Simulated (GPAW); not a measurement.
Runs of GPAW 26.7.0 on Ba2Tl5V3O12. The typed cell holds 22 atoms: a = 6.653 Å, b = 8.840 Å, c = 9.892 Å, α = 71.07°, β = 73.99°, γ = 70.69°. The cell was built by a generator and needn't be a form met in nature.

```csv
task,level,potentials or basis,cell,k mesh,optimizer,fmax,max steps,convergence,band path,gap on the mesh (eV),pressure (GPa),moment (μB),largest force (eV/Å)
single point,PBE,"GPAW PAW data sets (gpaw-data 1.2.1), pw",as given,5 × 4 × 3,-,-,-,-,-,(b),0.3,0.00,0.18
relaxation of cell and atoms,PBE,"GPAW PAW data sets (gpaw-data 1.2.1), pw",relaxed,3 × 3 × 2,LBFGS,0.05 eV/Å,40,density=1e-05 forces=0.0001,-,2.87,0.1,0.00,0.04
band structure,PBE,"GPAW PAW data sets (gpaw-data 1.2.1), pw",as given,3 × 3 × 2,-,-,-,-,"XGY,LGZ,NGM,RG",2.88,0.3,0.00,0.18
band structure,PBEsol,"PAW data sets generated in the run's folder for this functional, pw",as given,3 × 3 × 2,-,-,-,-,"XGY,LGZ,NGM,RG",2.84,-2.5,0.00,0.38
band structure,LDA,"the program's PAW data sets (release 1.2.1) made for this functional, pw",as given,3 × 3 × 2,-,-,-,-,"XGY,LGZ,NGM,RG",(c),(a),0.00,1.07
```

Alike in all rows: spin collinear, ferromagnetic start; cutoff (eV) 800; smearing fermi-dirac 0.05 eV.

Question: Fill in the values left out.

Answer: (a) -5.4; (b) 2.86; (c) 2.79.

Caveats: spin-orbit coupling is left out, which as a rule narrows the gap of such compounds by several tenths of an eV; an odd mesh through Γ misses points on the zone boundary, where band edges often lie (some runs); each step starts from the last one's moments, so a moment once lost doesn't come back (some runs); the real-space grid changes only in steps as the cell moves (some runs); forces of over 1 eV/Å show positions far from the minimum, so gaps and moduli don't describe the material at rest (some runs).

A k mesh can miss the band edges, and the runs leave out spin-orbit coupling on Ba, Tl.

Not every run made on this cell is shown here.

Wall times with 22 atoms in the input: PBE single point, 28 min; PBE band structure, 69 min; LDA band structure, 74 min; PBE cell relaxation, 1.7 h; PBEsol band structure, 1.8 h. They ran on 4 MPI ranks of various AMD EPYC and Intel Xeon processors. This isn't a like-for-like benchmark. The hosts were shared with other jobs, which can slow a run.
